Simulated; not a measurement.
# P3Pb: one candidate structure, part 3 of 3

Where does P3Pb go from the start given, Ni3Sn (D0_19) type (P6_3/mmc, No. 194)?

DFT r2SCAN, scalar-relativistic, plane waves, PAW. The steps go on from the part before.

**6. Second relaxation**

Contents of input.yaml:

```yaml
crystal:
  lattice:
    - [6.0422122503, 0.0, 0.0]
    - [-3.0211061252, 5.2327093039, 0.0]
    - [0.0, 0.0, 5.5804002717]
  atoms:
    - { symbol: P, position: [0.8762824137, 0.7525648273, 0.25] }
    - { symbol: P, position: [0.1237175863, 0.8762824137, 0.75] }
    - { symbol: P, position: [0.2474351727, 0.1237175863, 0.25] }
    - { symbol: P, position: [0.1237175863, 0.2474351727, 0.75] }
    - { symbol: P, position: [0.8762824137, 0.1237175863, 0.25] }
    - { symbol: P, position: [0.7525648273, 0.8762824137, 0.75] }
    - { symbol: Pb, position: [0.3333333333, 0.6666666667, 0.25] }
    - { symbol: Pb, position: [0.6666666667, 0.3333333333, 0.75] }
basis:
  ecutwfc: 500
kpoints:
  mp_grid: { grid: [6, 6, 8] }
hamiltonian:
  xc: r2scan
scf:
  occupations: { method: gaussian, width: 0.1 }
output:
  forces: true
  stress: true
  eigenvalues: true
relax:
  adjacent_minimum: "off"
  f_tol: 0.01
  max_steps: 80
  cell: { stress_tol: 0.05 }
```

Run with:

```
$ dft run input.yaml --threads 1 --pin off --max-ram 2560MiB --backend cpu --events-out ev --progress --plain --runs-dir out
```

The log of the run:

```text
Warning: RAYON_NUM_THREADS=1 ignored (pool sized by the plan → 1); use --threads N
Engine: dft, x86_64-unknown-linux-gnu
Pseudopotentials: kind: paw
Pseudopotential: P, paw, valence charge 5, recommended cutoff 500 eV (meta_gga), P.paw
Pseudopotential: Pb, paw, valence charge 14, recommended cutoff 500 eV (meta_gga), Pb.paw
Functional definition: r2SCAN
  parameter k0 = 0.174
  parameter k1 = 0.065
  parameter a1 = 4.9479
  exchange = r2scan_x(k0 = k0, k1 = k1, a1 = a1)
  correlation = r2scan_c
Crystal: 8 atoms, lattice volume = 176.436 Å³
Basis set: ecut = 500 eV, 4425 PW (Γ), exchange–correlation on 180×180×180 points (64 copies of the dense FFT grid, shifted against one another)
Bands: 37, of which v1, the nominal top of the filled ones, is band 29 counted from 1 (28 counted from 0)
Symmetry: 24 space group operations
Space group: P63/mmc (ITA 194), of the structure as read, at distance tolerance 5.6e-5 Å
k-points: 35 of 288
Non-local potential: P, projectors of the file, l = 0: 2, l = 1: 2, l = 2: 2
Non-local potential: Pb, projectors of the file, l = 0: 2, l = 1: 2, l = 2: 2, l = 3: 2
PAW form: soft (Blöchl's): semilocal exchange-correlation on the pseudo side does not see the compensation charge
PAW frozen core: P, regenerated for the run's functional (the file was generated under x = pbe(κ = 0.804, μ = 0.2195149727645171), c = pbe(β = 0.06672455060314922))
PAW frozen core: Pb, regenerated for the run's functional (the file was generated under x = pbe(κ = 0.804, μ = 0.2195149727645171), c = pbe(β = 0.06672455060314922))
PAW one-centre angular grid: P, 302 points (default); XC on 160 Gauss nodes
PAW one-centre angular grid: Pb, 590 points (default); XC on 160 Gauss nodes
Initial density: superposition of atomic densities (neutral atoms: chi_scale 0, normalization atom), corrected by the library's trained network
Initial wavefunctions: pseudopotential atomic-orbital guess
Functional: x = r2scan, c = r2scan; τ floored in thin density (d = 2e-4 eV/Å³)
SCF iter   1: F=—  HF=-28392.217237 eV  |F-HF|=—  |Δ(HF+E_count)|=         —  Δρ=6.58e-3  dr2=9.16e-2  dr2_τ=3.60e-2  ethr=1.77e-3  ⟨swp⟩=9.0  Hψ=7052  notcnv=0
preconditioner: auto → Kerker (q_TF=auto, 2.267 Å⁻¹)  [metal: Δε(μ)=0.026 eV  Ē_g=12.222 eV  σ=0.100 eV  W_gap=0.15  n_scr=28 (ndim 8)  ℏωp=21.3 eV  f_vac=0.000  D(μ)=3.85/eV (n_scr^D=20)]
SCF iter   2: F=—  HF=-28392.266016 eV  |F-HF|=—  |Δ(HF+E_count)|=   4.88e-2  Δρ=3.46e-3  dr2=1.86e-2  dr2_τ=4.70e-4  ethr=1.58e-4  ⟨swp⟩=2.9  Hψ=2890  notcnv=0  defer=62
SCF iter   3: F=—  HF=-28392.268030 eV  |F-HF|=—  |Δ(HF+E_count)|=   2.01e-3  Δρ=1.05e-3  dr2=2.13e-3  dr2_τ=6.14e-5  ethr=3.21e-5  ⟨swp⟩=3.0  Hψ=2376  notcnv=0  defer=62
SCF iter   4: F=—  HF=-28392.268672 eV  |F-HF|=—  |Δ(HF+E_count)|=   6.42e-4  Δρ=2.23e-4  dr2=1.36e-4  dr2_τ=4.78e-6  ethr=3.67e-6  ⟨swp⟩=2.1  Hψ=1878  notcnv=0  defer=62
SCF iter   5: F=—  HF=-28392.268735 eV  |F-HF|=—  |Δ(HF+E_count)|=   6.36e-5  Δρ=7.30e-5  dr2=1.38e-5  dr2_τ=4.40e-7  ethr=2.35e-7  ⟨swp⟩=2.7  Hψ=2442  notcnv=0  defer=62
SCF iter   6: F=—  HF=-28392.268695 eV  |F-HF|=—  |Δ(HF+E_count)|=   4.06e-5  Δρ=1.82e-5  dr2=7.44e-7  dr2_τ=2.56e-8  ethr=2.38e-8  ⟨swp⟩=2.9  Hψ=2627  notcnv=0  defer=62
SCF iter   7: F=-28392.268695 eV  HF=-28392.268695 eV  |F-HF|=1.62e-9  |Δ(HF+E_count)|=   2.85e-7  Δρ=6.13e-6  dr2=9.22e-8  dr2_τ=9.73e-10  ethr=1.72e-10  ⟨swp⟩=12.5  Hψ=7389  notcnv=0
SCF 1 converged in 7 iterations: F = -28392.268695 eV  dr2 = 9.22e-8
relax step   1: F+E_penalty+E_count = -28392.26869496 eV  Δ(F+E_penalty+E_count) = +0.000e0 eV  max|allowed force component| = 1.491e-3 eV/Å  Δτ_max = 0.0000 Å  P = +0.018 GPa  Ω = 176.436 Å³  (7 SCF iters, dr2 threshold 1.00e-7 eV, accepted)
Initial density: handed on by an earlier stage of this run
Initial wavefunctions: pseudopotential atomic-orbital guess (no wavefunctions were taken with the density)
iter 1 solved again at ethr=7.83e-7 eV; its pass at ethr=3.10e-3 eV (dr2=4.54e-4 eV) is discarded
SCF iter   1: F=—  HF=-28392.268746 eV  |F-HF|=—  |Δ(HF+E_count)|=         —  Δρ=7.11e-6  dr2=1.05e-7  dr2_τ=1.92e-9  ethr=7.83e-7  ⟨swp⟩=4.3  Hψ=10696  notcnv=0
eigensolver tolerance schedule: the retry pair's looser diagonalisation over-reported the residual by 4318.88 of it (diagonalisation noise at an unbounded share of the residual, at the tolerance the schedule requests for it); recorded, not acted on — ethr = c·dr2/N_el stays at c = 1.0e-1
preconditioner: auto → Kerker (q_TF=auto, 2.267 Å⁻¹)  [metal: Δε(μ)=0.016 eV  Ē_g=12.168 eV  σ=0.100 eV  W_gap=0.09  n_scr=28 (ndim 8)  ℏωp=21.3 eV  f_vac=0.000  D(μ)=3.80/eV (n_scr^D=20)]
SCF iter   2: F=—  HF=-28392.268695 eV  |F-HF|=—  |Δ(HF+E_count)|=   5.11e-5  Δρ=3.62e-6  dr2=4.18e-8  dr2_τ=1.00e-9  ethr=1.81e-10  ⟨swp⟩=3.8  Hψ=3410  notcnv=0
SCF iter   3: F=—  HF=-28392.268695 eV  |F-HF|=—  |Δ(HF+E_count)|=   9.44e-9  Δρ=1.79e-6  dr2=1.03e-8  dr2_τ=2.88e-10  ethr=7.21e-11  ⟨swp⟩=2.4  Hψ=1849  notcnv=0
SCF iter   4: F=—  HF=-28392.268695 eV  |F-HF|=—  |Δ(HF+E_count)|=   1.91e-9  Δρ=3.32e-7  dr2=4.16e-10  dr2_τ=1.51e-11  ethr=1.77e-11  ⟨swp⟩=2.8  Hψ=2478  notcnv=0
SCF iter   5: F=-28392.268695 eV  HF=-28392.268695 eV  |F-HF|=1.82e-11  |Δ(HF+E_count)|=  6.91e-11  Δρ=1.43e-7  dr2=3.65e-11  dr2_τ=2.96e-12  ethr=1.00e-12  ⟨swp⟩=8.8  Hψ=6397  notcnv=0
SCF 2 converged in 5 iterations: F = -28392.268695 eV  dr2 = 3.65e-11
relax step   2: F+E_penalty+E_count = -28392.26869498 eV  Δ(F+E_penalty+E_count) = -1.973e-8 eV  max|allowed force component| = 1.552e-3 eV/Å  Δτ_max = 0.0000 Å  P = +0.018 GPa  Ω = 176.436 Å³  stress off target by 4.46e-2 GPa  SCF on the basis re-selected at this cell (its energy is not comparable with the rows above)  (5 SCF iters)
basis re-selected at this cell: Δ(F+E_penalty+E_count) = -1.973e-8 eV, ΔP = +0.000 GPa vs the last step (what re-selecting the basis moved, of the pressure what is left beyond the Pulay correction that the steps carried, after the strain that the cell walked since its last selection, with what the two solves' SCF thresholds leave and, on support functions, any second-order correction that the steps lacked; it is no measure of the basis error at this ecutwfc). This SCF's stress stands 4.46e-2 GPa from its target on what of the cell is left free (relax.cell.stress_tol is 5.00e-2 GPa) and its largest allowed force component is 1.55e-3 eV/Å (relax.f_tol is 1.00e-2 eV/Å): within both
SCF converged after 5 iterations
Free energy (F): -28392.268695 eV
Harris-Foulkes:  -28392.268695 eV  (|F-HF|=1.82e-11)
Internal energy: -28392.249671 eV  (E = F + TS)
E sigma→0 (E₀):  -28392.259183 eV
Entropy (-TS):   -0.019024 eV (-2.378 meV/atom)
Fermi energy:    8.911318 eV
--- Per-component energies (eV) ---
  E_band       = -104.488444
  E_kinetic    = 988.105858
  E_local      = -2730.914732  (includes V_loc(G=0)·N_el)
  E_nonlocal   = 901.278579
  E_hartree    = 1050.882009
  E_xc         = -762.407245
  E_vxc        = -675.420230  (∫ρ·V_xc dr)
  E_paw        = -24318.897557  (= ΣΔE_a)
  E_vpaw       = -728.571066  (= ΣTr[D̂ρ^β])
  E_aug_tail   = 0.000041  (compensation charges beyond the density's cutoff)
  E_vtau       = 39.269262  (kinetic-family band-sum trace: ∫τ·v_τ [+ j·A + Jᵃ·Aᵃ] dr)
  E_ewald      = -3521.682576
  E_core_change = 1.385952  (= ΣΔE_core)
  E_smearing   = -0.019024  (= −TS)
  E_closure    = 0.000000  (closes the sum)
  Σ components = -28392.268695   (vs F -28392.268695, Δ=0.00e0)
--- Forces (eV/Å), atoms counted from 1 ---
  atom   1  P     -0.00000000     0.00155196     0.00000000
  atom   2  P     -0.00134404     0.00077598     0.00000000
  atom   3  P     -0.00134404    -0.00077598     0.00000000
  atom   4  P      0.00000000    -0.00155196     0.00000000
  atom   5  P      0.00134404    -0.00077598     0.00000000
  atom   6  P      0.00134404     0.00077598     0.00000000
  atom   7  Pb     0.00000000    -0.00000000     0.00000000
  atom   8  Pb    -0.00000000     0.00000000     0.00000000
  max |Σ_I F_I| component: 8.39e-17 eV/Å
--- Stress (GPa, compression-positive) ---
        0.004650      -0.000000       0.000000
       -0.000000       0.004650       0.000000
        0.000000       0.000000       0.044609
  P = ⅓ Tr σ = 0.0180 GPa (0.180 kbar)
--- Band table (eV; the first three rows and the last of 35) ---
  k-point 0: bands = ["-9.5346", "-9.5320", "-9.5320", "-9.5214", "-9.5214", "-9.5135", "-9.4957", "-9.4957", "-9.4739", "-9.4739", "-7.3897", "-5.1043", "-1.7886", "-1.7886", "-0.9038", "0.3537", "0.4608", "0.4608", "1.3661", "2.8361", "2.8361", "4.0325", "5.1118", "5.1429", "5.1429", "5.9431", "5.9431", "8.4045", "9.3749", "10.0053", "10.0053", "10.3083", "10.6196", "10.7281", "10.7281", "11.8133", "11.8133"]
  k-point 1: bands = ["-9.5335", "-9.5327", "-9.5327", "-9.5225", "-9.5225", "-9.5140", "-9.4940", "-9.4940", "-9.4741", "-9.4741", "-7.3296", "-5.2436", "-1.7283", "-1.7283", "-0.8555", "0.3103", "0.3330", "0.3330", "1.6409", "2.8526", "2.8526", "3.9621", "4.9581", "4.9786", "4.9786", "6.2339", "6.2339", "8.6744", "9.0571", "10.0810", "10.0810", "10.3598", "10.4507", "10.8324", "10.8324", "11.7668", "11.7668"]
  k-point 2: bands = ["-9.5338", "-9.5338", "-9.5304", "-9.5256", "-9.5256", "-9.5154", "-9.4897", "-9.4897", "-9.4750", "-9.4750", "-7.1517", "-5.5972", "-1.5500", "-1.5500", "-0.7161", "-0.0038", "-0.0038", "0.1914", "2.3629", "2.9609", "2.9609", "3.8716", "4.5715", "4.5715", "4.5867", "6.9890", "6.9890", "7.9129", "9.3533", "10.1691", "10.1691", "10.5115", "10.5692", "11.0212", "11.0212", "11.6309", "11.6309"]
  k-point 34: bands = ["-9.5321", "-9.5321", "-9.5185", "-9.5185", "-9.5081", "-9.5081", "-9.4885", "-9.4885", "-9.4868", "-9.4868", "-6.2669", "-6.2669", "-2.2057", "-2.2057", "-1.6496", "-1.6496", "1.0357", "1.0357", "3.8909", "3.8909", "4.3798", "4.3798", "5.3372", "5.3372", "6.1842", "6.1842", "8.2347", "8.2347", "8.5720", "8.5720", "8.7139", "8.7139", "9.5108", "9.5108", "11.1534", "11.1534", "11.6966"]
--- Relaxed structure (1 steps of the walk, 1 accepted, 1 SCFs on fresh bases) ---
  F+E_penalty+E_count = -28392.26869498 eV   max|allowed force component| = 1.552e-3 eV/Å   (the final SCF, on the basis selected at the relaxed cell)
  cell:  # Å, volume = 176.4363 Å³
    - [6.042212250347725, 2.8867317373247424e-11, 0.0]
    - [-3.0211061251988625, 5.232709303844236, 0.0]
    - [0.0, 0.0, 5.5804002717]
  atoms:
    - { symbol: P, position: [0.8762824136666669, 0.7525648273333333, 0.25] }
    - { symbol: P, position: [0.1237175863333334, 0.8762824136666667, 0.7500000000000001] }
    - { symbol: P, position: [0.24743517266666668, 0.12371758633333337, 0.25] }
    - { symbol: P, position: [0.12371758633333337, 0.24743517266666665, 0.7500000000000001] }
    - { symbol: P, position: [0.8762824136666668, 0.12371758633333334, 0.25] }
    - { symbol: P, position: [0.7525648273333334, 0.8762824136666667, 0.7500000000000001] }
    - { symbol: Pb, position: [0.33333333333333337, 0.6666666666666667, 0.25] }
    - { symbol: Pb, position: [0.6666666666666669, 0.3333333333333333, 0.7500000000000001] }
```

Run time: 48 s. Hardware: 1 thread of Intel Xeon Platinum 8488C (Sapphire Rapids), shared host; peak memory 0.95 GiB.

The steps of the relaxation:

```
step  E - E(step 1) (eV/cell)  largest force component (eV/Å)  pressure (GPa)  volume (Å³)
   1                   0.0000                          0.0015            0.02       176.44
   2                   0.0000                          0.0016            0.02       176.44
```

Step 1 is the start. Step 2 repeats the geometry before it on a plane-wave basis chosen anew for that cell, so its energy need not be comparable with the rows above.

|  | before | after | change |
| --- | --- | --- | --- |
| a (Å) | 6.042 | 6.042 | 0.0 % |
| b (Å) | 6.042 | 6.042 | 0.0 % |
| c (Å) | 5.580 | 5.580 | 0.0 % |
| volume (Å³/atom) | 22.05 | 22.05 | 0.0 % |
| shortest distance (Å) | 2.243 | 2.243 | 0.0 % |
| space group (0.01 Å) | P6_3/mmc | P6_3/mmc | same |

Forces and stress were held to the start's 24 operations: a distortion of lower symmetry was not tested.

**7. Changing settings: xc revpbe, ecutwfc left out**

input.yaml: that of step 6 with these lines changed.

```diff
@@ -3,3 +3,3 @@
     - [6.0422122503, 0.0, 0.0]
-    - [-3.0211061252, 5.2327093039, 0.0]
+    - [-3.0211061252, 5.2327093038, 0.0]
     - [0.0, 0.0, 5.5804002717]
@@ -14,4 +14,2 @@
     - { symbol: Pb, position: [0.6666666667, 0.3333333333, 0.75] }
-basis:
-  ecutwfc: 500
 kpoints:
@@ -19,3 +17,3 @@
 hamiltonian:
-  xc: r2scan
+  xc: revpbe
 scf:
@@ -24,8 +22,3 @@
   forces: true
+  eigenvalues: true
   stress: true
-  eigenvalues: true
-relax:
-  adjacent_minimum: "off"
-  f_tol: 0.01
-  max_steps: 80
-  cell: { stress_tol: 0.05 }
```

Run with:

```
$ dft run input.yaml --threads 1 --pin off --max-ram 2560MiB --backend cpu --events-out ev --progress --plain --runs-dir out
```

The log of the run, cut to the lines that bear on the results:

```text
Warning: RAYON_NUM_THREADS=1 ignored (pool sized by the plan → 1); use --threads N
[...]
[... 3 set-up lines as earlier in the session ...]
Functional definition: revPBE
[...]
Crystal: 8 atoms, lattice volume = 176.436 Å³
[...]
  atom   5  P     -0.27848527     0.16078355     0.00000000
  atom   6  P     -0.27848527    -0.16078355     0.00000000
  atom   7  Pb     0.00000000     0.00000000     0.00000000
  atom   8  Pb     0.00000000    -0.00000000     0.00000000
[...]
--- Stress (GPa, compression-positive) ---
        2.726877       0.000000       0.000000
        0.000000       2.726877       0.000000
        0.000000       0.000000       0.228897
  P = ⅓ Tr σ = 1.8942 GPa (18.942 kbar)
--- Band table (eV; the first three rows and the last of 35) ---
[...]
```

It took 11 s on 1 thread of Intel Xeon Platinum 8488C (Sapphire Rapids), shared host; peak memory 0.54 GiB.

```tsv
run	ending	energy change	pressure (GPa)	gap (eV)	force (eV/Å)	cycles	time
step 6	converged	-	0.0	0.00	0.00	-	48 s
variant	converged	not comparable	1.9	0.00	0.32	7	11 s
```

Total energies don't compare across a change of functional; the pressure goes from 0.0 to 1.9 GPa and the largest force goes from 0.00 to 0.32 eV/Å. The cutoff changed too.

**8. Results**

What follows sums up all 3 parts. Changes of volume or cell count from the first structure of part 1.

Formation energies count from the elements, computed with the same settings in runs not shown here.

```
                          quantity                                                                       value
                              cell  a = 6.042 Å, b = 6.042 Å, c = 5.580 Å, α = 90.00°, β = 90.00°, γ = 120.00°
                       space group                                                          P6_3/mmc (No. 194)
                            volume                                                               22.05 Å³/atom
                   gap on the mesh                                                                none (metal)
formation energy from the elements                                                              +0.554 eV/atom
```

In words: The space group stayed P6_3/mmc, and from the first guess the volume went from 20.93 to 22.05 Å³/atom. The formation energy of +0.55 eV/atom is positive, so the elements lie lower than this structure; another structure of the compound can lie lower. The runs treat Pb without spin-orbit coupling.
